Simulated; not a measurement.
# One shape, several levels: doublet C5H11NO+

We compute a comparison of 6 runs (UHF/STO-3G, UHF/6-31G*, U-revPBE/6-31G*, UB3LYP/6-31G*, UMP2/6-31G*, UCCSD(T)/6-31G*) of doublet C5H11NO+. 

The results are computed with an electronic-structure code.

41 further runs of the same task are left out: 41 set aside as unsound or not needed. Runs told in other sessions of the task aren't counted.

**1. The molecule**

C5H11NO+: 18 atoms, total charge +1, spin state doublet. As SMILES of the parent species, `CC(C)(C)C(N)=O`. The shape is that of a PBE0-D4/def2-TZVP optimisation. This is one conformer, not always the lowest. That shape belongs to the parent species and isn't relaxed for this state.

Some bond lengths: C1–C2 1.530 Å, C2–C3 1.522 Å, C2–C4 1.530 Å, C2–C5 1.535 Å, C5–N6 1.357 Å, C5–O7 1.213 Å, C1–H8 1.093 Å, C1–H9 1.092 Å, C1–H10 1.093 Å, C3–H11 1.090 Å, C3–H12 1.093 Å, C3–H13 1.091 Å, C4–H14 1.092 Å, C4–H15 1.093 Å, C4–H16 1.093 Å, N6–H17 1.002 Å. Some angles: C1–C2–C3 109.5°, C1–C2–C4 110.0°, C1–C2–C5 109.8°, C3–C2–C4 109.5°, C3–C2–C5 108.5°, C4–C2–C5 109.5°, C2–C5–N6 115.8°, C2–C5–O7 122.9°, N6–C5–O7 121.3°, C2–C1–H8 109.7°.

**2. The energy at UHF/STO-3G (run 1)**

Input file input.yaml:

```yaml
crystal:
  periodic: [false, false, false]
  atoms:
    - symbol: C
      position_ang: [0.918060, 0.700260, 0.996660]
    - symbol: C
      position_ang: [0.192170, -0.181260, -0.022070]
    - symbol: C
      position_ang: [1.208200, -1.020090, -0.784020]
    - symbol: C
      position_ang: [-0.797590, -1.102890, 0.694390]
    - symbol: C
      position_ang: [-0.562240, 0.700160, -1.026400]
    - symbol: "N"
      position_ang: [-1.501100, 1.525570, -0.497840]
    - symbol: O
      position_ang: [-0.347760, 0.672000, -2.220030]
    - symbol: H
      position_ang: [1.509780, 0.074700, 1.669990]
    - symbol: H
      position_ang: [1.596660, 1.397820, 0.500400]
    - symbol: H
      position_ang: [0.228230, 1.282520, 1.612750]
    - symbol: H
      position_ang: [0.718610, -1.650840, -1.526710]
    - symbol: H
      position_ang: [1.755670, -1.658930, -0.086270]
    - symbol: H
      position_ang: [1.921760, -0.387790, -1.313600]
    - symbol: H
      position_ang: [-1.354060, -1.713230, -0.020580]
    - symbol: H
      position_ang: [-0.256340, -1.776160, 1.364200]
    - symbol: H
      position_ang: [-1.520540, -0.549250, 1.298660]
    - symbol: H
      position_ang: [-1.692860, 1.569210, 0.484550]
    - symbol: H
      position_ang: [-2.016650, 2.118190, -1.124070]
basis:
  gaussian:
    orbitals: STO-3G
accuracy: high
magnetization:
  spin_polarized: true
  initial_magnetization: 1
output: {orbitals: {seedname: orbitals}}
total_charge: 1
hamiltonian:
  xc: hf
```

Run with:

```console
$ dft run input.yaml --threads 1 --pin off --max-ram 3480MiB --events-out events.jsonl --progress --plain --runs-dir runs
```

Standard output:

```text
Warning: RAYON_NUM_THREADS=1 ignored (pool sized by the plan → 1); use --threads N
Functional definition: HF
  name "HF"
  exchange = exact_x
  correlation = 0
1119 factors; integrals over basis functions are off by at most 2.3e-9 eV
mean field evaluation 1: about -8721.7905 eV, gradient 2.9e1 eV
mean field evaluation 2: about -8722.2134 eV, gradient 2.9e1 eV
mean field evaluation 4: about -8728.5631 eV, gradient 4.3e0 eV
mean field evaluation 8: about -8729.2829 eV, gradient 2.5e-1 eV
mean field evaluation 16: about -8729.2466 eV, gradient 1.7e0 eV
mean field evaluation 32: about -8727.8074 eV, gradient 1.0e1 eV
mean field evaluation 64: about -8729.8265 eV, gradient 8.8e-1 eV
mean field evaluation 96: about -8722.2096 eV, gradient 2.9e1 eV
mean field -8729.99590807 eV, -320.8214322177 hartree, gradient 1.9e-8 eV, S^2 0.764227; 3 other end points of the search recorded, 0 dependent functions left out
reference -8729.99590807 eV, -320.8214322177 hartree; 28, 27 occupied and 18, 19 virtual orbitals, 1119 factors
Total energy: -8729.99590807 eV, -320.8214322177 hartree
```

Wall time 6.9 s (1 thread of Arm Neoverse V1, shared host); peak memory 0.15 GiB.

**3. A single-point energy at UHF/6-31G(d) (spherical functions) (run 2)**

Input file molecule.yaml:

```yaml
basis:
  gaussian:
    orbitals: 6-31G_st_-spherical.json
crystal:
  periodic: [false, false, false]
  atoms:
    - symbol: C
      position_ang: [0.918060, 0.700260, 0.996660]
    - symbol: C
      position_ang: [0.192170, -0.181260, -0.022070]
    - symbol: C
      position_ang: [1.208200, -1.020090, -0.784020]
    - symbol: C
      position_ang: [-0.797590, -1.102890, 0.694390]
    - symbol: C
      position_ang: [-0.562240, 0.700160, -1.026400]
    - symbol: "N"
      position_ang: [-1.501100, 1.525570, -0.497840]
    - symbol: O
      position_ang: [-0.347760, 0.672000, -2.220030]
    - symbol: H
      position_ang: [1.509780, 0.074700, 1.669990]
    - symbol: H
      position_ang: [1.596660, 1.397820, 0.500400]
    - symbol: H
      position_ang: [0.228230, 1.282520, 1.612750]
    - symbol: H
      position_ang: [0.718610, -1.650840, -1.526710]
    - symbol: H
      position_ang: [1.755670, -1.658930, -0.086270]
    - symbol: H
      position_ang: [1.921760, -0.387790, -1.313600]
    - symbol: H
      position_ang: [-1.354060, -1.713230, -0.020580]
    - symbol: H
      position_ang: [-0.256340, -1.776160, 1.364200]
    - symbol: H
      position_ang: [-1.520540, -0.549250, 1.298660]
    - symbol: H
      position_ang: [-1.692860, 1.569210, 0.484550]
    - symbol: H
      position_ang: [-2.016650, 2.118190, -1.124070]
total_charge: 1
magnetization:
  spin_polarized: true
  initial_magnetization: 1
hamiltonian:
  xc: hf
accuracy: high
output:
  orbitals: {seedname: orbitals}
```

The basis set 6-31G* is read from a file made from the Basis Set Exchange's data (not shown).

Run with:

```console
$ dft run molecule.yaml --threads 1 --pin off --max-ram 3480MiB --events-out events.jsonl --progress --plain --runs-dir runs
```

Standard output:

```text
Warning: RAYON_NUM_THREADS=1 ignored (pool sized by the plan → 1); use --threads N
[... 4 set-up lines as earlier in the session ...]
3082 factors; integrals over basis functions are off by at most 3.2e-9 eV
mean field evaluation 1: about -8829.8723 eV, gradient 3.4e1 eV
mean field evaluation 2: about -8830.0237 eV, gradient 3.4e1 eV
mean field evaluation 4: about -8836.6223 eV, gradient 5.8e0 eV
mean field evaluation 8: about -8837.7428 eV, gradient 6.1e-1 eV
mean field evaluation 16: about -8837.7584 eV, gradient 2.3e-5 eV
mean field evaluation 32: about -8837.7442 eV, gradient 5.3e-1 eV
mean field evaluation 64: about -8837.1809 eV, gradient 3.9e-1 eV
mean field evaluation 96: about -8837.7568 eV, gradient 2.0e-1 eV
mean field -8837.75840871 eV, -324.7816310723 hartree, gradient 2.9e-8 eV, S^2 0.763171; 1 other end points of the search recorded, 0 dependent functions left out
reference -8837.75840871 eV, -324.7816310723 hartree; 28, 27 occupied and 92, 93 virtual orbitals, 3082 factors
Total energy: -8837.75840871 eV, -324.7816310723 hartree
```

Run time: 25 s. Hardware: 1 thread of Arm Neoverse V1, shared host; peak memory 0.64 GiB.

Runs 3 to 5 aren't shown in full; the table further down has their settings and results.

**4. A single-point energy at UCCSD(T)/6-31G(d) (spherical functions) (run 6)**

Input file job.yaml:

```yaml
crystal:
  periodic: [false, false, false]
  atoms:
    - {symbol: C, position_ang: [0.918060, 0.700260, 0.996660]}
    - {symbol: C, position_ang: [0.192170, -0.181260, -0.022070]}
    - {symbol: C, position_ang: [1.208200, -1.020090, -0.784020]}
    - {symbol: C, position_ang: [-0.797590, -1.102890, 0.694390]}
    - {symbol: C, position_ang: [-0.562240, 0.700160, -1.026400]}
    - {symbol: "N", position_ang: [-1.501100, 1.525570, -0.497840]}
    - {symbol: O, position_ang: [-0.347760, 0.672000, -2.220030]}
    - {symbol: H, position_ang: [1.509780, 0.074700, 1.669990]}
    - {symbol: H, position_ang: [1.596660, 1.397820, 0.500400]}
    - {symbol: H, position_ang: [0.228230, 1.282520, 1.612750]}
    - {symbol: H, position_ang: [0.718610, -1.650840, -1.526710]}
    - {symbol: H, position_ang: [1.755670, -1.658930, -0.086270]}
    - {symbol: H, position_ang: [1.921760, -0.387790, -1.313600]}
    - {symbol: H, position_ang: [-1.354060, -1.713230, -0.020580]}
    - {symbol: H, position_ang: [-0.256340, -1.776160, 1.364200]}
    - {symbol: H, position_ang: [-1.520540, -0.549250, 1.298660]}
    - {symbol: H, position_ang: [-1.692860, 1.569210, 0.484550]}
    - {symbol: H, position_ang: [-2.016650, 2.118190, -1.124070]}
basis:
  gaussian:
    orbitals: 6-31G_st_-spherical.json
total_charge: 1
magnetization:
  spin_polarized: true
  initial_magnetization: 1
correlation:
  method: ccsd_t
  frozen_orbitals: {C: 1, H: 0, "N": 1, O: 1}
accuracy: high
scf:
  omitted_lower_state_checks: [cluster_reference, increment]
```

The basis set 6-31G* is read from a file made from the Basis Set Exchange's data (not shown).

Run with:

```console
$ dft run job.yaml --threads 1 --pin off --max-ram 3480MiB --events-out events.jsonl --progress --plain --runs-dir runs
```

Standard output (excerpt; [...] marks lines left out):

```text
Warning: RAYON_NUM_THREADS=1 ignored (pool sized by the plan → 1); use --threads N
[... 2 set-up lines as earlier in the session ...]
[...]
3082 factors; integrals over basis functions are off by at most 3.2e-9 eV
[...]
mean field -8837.75840871 eV, -324.7816310723 hartree, gradient 2.9e-8 eV, S^2 0.763171; 4 other end points of the search recorded, 0 dependent functions left out
7 core orbitals not correlated: weight in the atoms' cores, before any rotation towards them, 1.000 or more for the frozen orbitals, at most 0.000 for the correlated occupied ones
reference -8837.75840871 eV, -324.7816310723 hartree; 21, 20 occupied and 92, 93 virtual orbitals, 3082 factors
second order -25.34343195 eV of doubles, -0.00000000 eV of singles
cycle   1  -26.44497744 eV  change    -1.1e0 eV  update   1.3e-1
[...]
cycle  35  -27.48306379 eV  change    1.7e-9 eV  update   2.3e-9
perturbative correction -0.86650084 eV, -0.0318433184 hartree
Total energy: -8866.10797334 eV, -325.8234583565 hartree
Checks for a lower state left out: cluster_reference, increment
```

Wall time 15 min (1 thread of Arm Neoverse V1, shared host); peak memory 3 GiB.

**5. The series**

```csv
run,level,frozen core orbitals,energy (Eh),HOMO energy (eV),LUMO energy (eV),⟨S²⟩,wall time
1,UHF/STO-3G,–,-320.821432,-16.96,-2.09,0.764,6.9 s
2,UHF/6-31G* (spherical functions),–,-324.781631,-17.66,-5.14,0.763,25 s
3,U-revPBE/6-31G* (spherical functions),–,-326.717623,-12.63,-12.16,0.753,44 s
4,UB3LYP/6-31G* (spherical functions),–,-326.813114,-13.98,-11.56,0.755,60 s
5,UMP2/6-31G* (spherical functions),7,-325.712985,–,–,0.763,25 s
6,UCCSD(T)/6-31G* (spherical functions),7,-325.823458,–,–,0.763,15 min
```

**6. What came out**

| quantity | value |
| --- | --- |
| run 6: total energy | -325.82346 Eh |
| run 6: correlation energy (7 core orbitals frozen) | -1041.8 mEh |
| run 6: (T) correction | -31.84 mEh |
| run 6: ⟨S²⟩ of the reference determinant | 0.763 |
| run 6: T1 diagnostic | 0.023 |

**Reading.** Below the UHF energy at the same shape and in the same basis (6-31G*): UMP2 -931.4 mEh; UCCSD(T) -1041.8 mEh. Totals of different functionals can't be ranked against each other. In run 1 the basis is minimal, so the values are rough. All runs together took 17 min, the longest 15 min.
